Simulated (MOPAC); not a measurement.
# CH5BFN (SMILES CB(N)F): PM6-DH+

What is the vertical ionisation energy of CH5BFN at PM6-DH+? 

Program for the calculation: MOPAC 23.2.5.

14 further runs of the same task are left out: 14 set aside as unsound or not needed.

**1. The molecule**

The species is CH5BFN (9 atoms), meant as a singlet with charge 0. As SMILES, `CB(N)F`. Geometry: optimised at PM6-DH+.

Bond lengths: C1–B2 1.580 Å, B2–N3 1.413 Å, B2–F4 1.355 Å, C1–H5 1.092 Å, C1–H6 1.087 Å, C1–H7 1.092 Å, N3–H8 0.998 Å, N3–H9 0.996 Å. Some angles: C1–B2–N3 124.7°, C1–B2–F4 118.7°, N3–B2–F4 116.6°, B2–C1–H5 109.3°, B2–C1–H6 112.5°, B2–C1–H7 109.4°, B2–N3–H8 123.4°, B2–N3–H9 121.7°, H5–C1–H6 108.8°, H5–C1–H7 107.9°.

**2. The harmonic vibrations at PM6-DH+**

The input, job.mop:

```
PM6-DH+ THERMO(298,398,100) FORCE SINGLET THREADS=1 AUX(PRECISION=6)


C -0.431697 1 0.979909 1 -0.549683 1
B 0.094897 1 -0.481069 1 -0.259598 1
N 0.557668 1 -0.934188 1 0.996762 1
F 0.113691 1 -1.380021 1 -1.273892 1
H 0.191405 1 1.442250 1 -1.318674 1
H -0.420064 1 1.609476 1 0.336931 1
H -1.453866 1 0.927590 1 -0.931411 1
H 0.886874 1 -1.861743 1 1.159476 1
H 0.576998 1 -0.337999 1 1.794052 1
```

Started as:

```console
$ mopac job.mop
```

job.out:

```text
MOPAC v23.2.5
PM6-DH+ CALCULATION RESULTS
[...]
           Empirical Formula: C H5 N B F  =     9 atoms
      MOLECULAR POINT GROUP   :   Cs
[...]
 DIPOLE           X         Y         Z       TOTAL
 POINT-CHG.    -0.451     2.366    -0.001     2.408
 HYBRID         0.295     0.192    -0.001     0.352
 SUM           -0.157     2.558    -0.002     2.562
          GRADIENT NORM =   0.02071
[...]
          ZERO POINT ENERGY      39.761 KCAL/MOL
[...]
 FREQUENCY           216.69         C 1 -- H 7         +34.5% (252.0%)      0.0%
[...]
 FREQUENCY           326.90         C 1 -- B 2         +21.2% (175.8%)      0.0%
[...]
 FREQUENCY          2703.40         C 1 -- H 6         +58.0% ( 78.4%)     99.1%
[...]
 FREQUENCY          2778.94         C 1 -- H 6         +41.4% ( 62.0%)     97.6%
[...]
 FREQUENCY          2840.12         N 3 -- H 8         +80.1% ( 91.1%)     99.6%
[...]
 FREQUENCY          2858.45         N 3 -- H 9         +81.7% ( 89.8%)     99.3%
[...]
   TEMP. (K)   PARTITION FUNCTION   H.O.F.    ENTHALPY  HEAT CAPACITY ENTROPY
                                   KCAL/MOL   CAL/MOLE    CAL/K/MOL  CAL/K/MOL
 298.00  VIB.     0.3448D+01                  1440.2025    11.8760     7.2927
         ROT.     0.4818D+05                   888.2803     2.9808    24.4083
         INT.     0.1661D+06                  2328.4828    14.8568    31.7010
         TRA.     0.4591D+27                  1480.4672     4.9680    38.2358
         TOT.                     -121.930    3808.9500    19.8248    69.9368
 298.00  VIB.     0.3448D+01                  1440.2025    11.8760     7.2927
         ROT.     0.4818D+05                   888.2803     2.9808    24.4083
[...]
           FORCE CONSTANT IN CARTESIAN COORDINATES (Millidynes/A)
    ATOM   CHEMICAL       X               Y               Z
   NUMBER   SYMBOL  FORCE CONSTANT  FORCE CONSTANT  FORCE CONSTANT
      1       C        6.578015        6.263922        5.854213
      2       B        8.556552        8.954459        1.748956
      3       N        8.194237        9.109531        0.432561
      4       F        1.908171        5.028428        0.221039
      5       H        0.959678        1.385006        2.869145
      6       H        1.098488        3.628919        0.525613
      7       H        0.958995        1.387383        2.867451
      8       H        4.519873        0.911261        0.140410
      9       H        1.459787        3.990397        0.121103
[...]
 * JOB ENDED NORMALLY *
[...]
```

Run time: 0.06 s. Hardware: 1 thread of Intel Xeon 6975P-C (Granite Rapids), shared host.

**3. The doublet cation: the energy at PM6-DH+**

The input, input.mop:

```
UHF DISP DOUBLET CHARGE=1 1SCF PM6-DH+ AUX(PRECISION=6) T=10M THREADS=1
CH5BFN

C     -0.431697 +1     0.979909 +1    -0.549683 +1
B      0.094897 +1    -0.481069 +1    -0.259598 +1
N      0.557668 +1    -0.934188 +1     0.996762 +1
F      0.113691 +1    -1.380021 +1    -1.273892 +1
H      0.191405 +1     1.442250 +1    -1.318674 +1
H     -0.420064 +1     1.609476 +1     0.336931 +1
H     -1.453866 +1     0.927590 +1    -0.931411 +1
H      0.886874 +1    -1.861743 +1     1.159476 +1
H      0.576998 +1    -0.337999 +1     1.794052 +1
```

Started as:

```console
$ mopac input.mop
```

input.out:

```text
MOPAC v23.2.5
PM6-DH+ CALCULATION RESULTS
[...]
           Empirical Formula: C H5 N B F  =     9 atoms
      MOLECULAR POINT GROUP   :   Cs
[...]
     SCF FIELD WAS ACHIEVED
[...]
                              SUM =        107.81272 KCAL/MOL = FINAL HEAT OF FORMATION
          TOTAL ENERGY            =       -889.70460 EV
          ELECTRONIC ENERGY       =      -2319.26338 EV
          CORE-CORE REPULSION     =       1429.55878 EV
          COSMO AREA              =         98.65 SQUARE ANGSTROMS
          COSMO VOLUME            =         81.06 CUBIC ANGSTROMS
          IONIZATION POTENTIAL    =         17.500930 EV
          ALPHA SOMO LUMO (EV)    =        -17.542 -5.426
          BETA  SOMO LUMO (EV)    =        -17.501 -9.523
          NO. OF ALPHA ELECTRONS  =         12
          NO. OF BETA  ELECTRONS  =         11
          MOLECULAR WEIGHT        =         60.8656         POINT GROUP:  Cs
[...]
                             CARTESIAN COORDINATES
   1    C       -0.431697000     0.979909000    -0.549683000
   2    B        0.094897000    -0.481069000    -0.259598000
   3    N        0.557668000    -0.934188000     0.996762000
   4    F        0.113691000    -1.380021000    -1.273892000
   5    H        0.191405000     1.442250000    -1.318674000
   6    H       -0.420064000     1.609476000     0.336931000
   7    H       -1.453866000     0.927590000    -0.931411000
   8    H        0.886874000    -1.861743000     1.159476000
   9    H        0.576998000    -0.337999000     1.794052000
           Empirical Formula: C H5 N B F  =     9 atoms
      MOLECULAR POINT GROUP   :   Cs
[...]
              NET ATOMIC CHARGES AND DIPOLE CONTRIBUTIONS
  ATOM NO.   TYPE          CHARGE      No. of ELECS.   s-Pop       p-Pop
    1          C          -0.657238        4.6572     1.10581     3.55143
    2          B           0.616761        2.3832     0.95432     1.42892
    3          N           0.070925        4.9291     1.46358     3.46549
    4          F          -0.220186        7.2202     1.95524     5.26495
    5          H           0.229415        0.7706     0.77058
    6          H           0.187149        0.8129     0.81285
    7          H           0.229593        0.7704     0.77041
    8          H           0.270210        0.7298     0.72979
    9          H           0.273371        0.7266     0.72663
 DIPOLE           X         Y         Z       TOTAL
 POINT-CHG.     1.411     0.263     5.804     5.979
 HYBRID         0.233    -0.402     0.421     0.627
 SUM            1.645    -0.139     6.225     6.440
[...]
                    (S**2)  =    0.760931
[...]
 * JOB ENDED NORMALLY *
[...]
```

Run time: 0.04 s. Hardware: 1 thread of Intel Xeon 6975P-C (Granite Rapids), shared host.

**4. What came out**

Level: PM6-DH+.

| quantity | value |
| --- | --- |
| run 2, PM6-DH+: heat of formation | -121.9 kcal/mol |
| run 2, PM6-DH+: lowest harmonic wavenumber | 217 cm⁻¹ |
| run 2, PM6-DH+: highest harmonic wavenumber | 2858 cm⁻¹ |
| run 2, PM6-DH+: zero-point energy | 166.4 kJ/mol |
| doublet cation: total energy | -32.69604 Eh |
| doublet cation: HOMO energy (over α and β) | -17.50 eV |
| doublet cation: LUMO energy (over α and β) | -9.52 eV |
| doublet cation: dispersion energy | -1.29 kJ/mol |
| doublet cation: heat of formation | 107.8 kcal/mol |
| doublet cation: ⟨S²⟩ | 0.761 |
| vertical ionisation energy (to the doublet cation) | 9.963 eV |

In words: Removing an electron at fixed nuclei costs 9.96 eV (961 kJ/mol). All 21 modes (run 2, PM6-DH+) are real, so the shape is a minimum at this level.
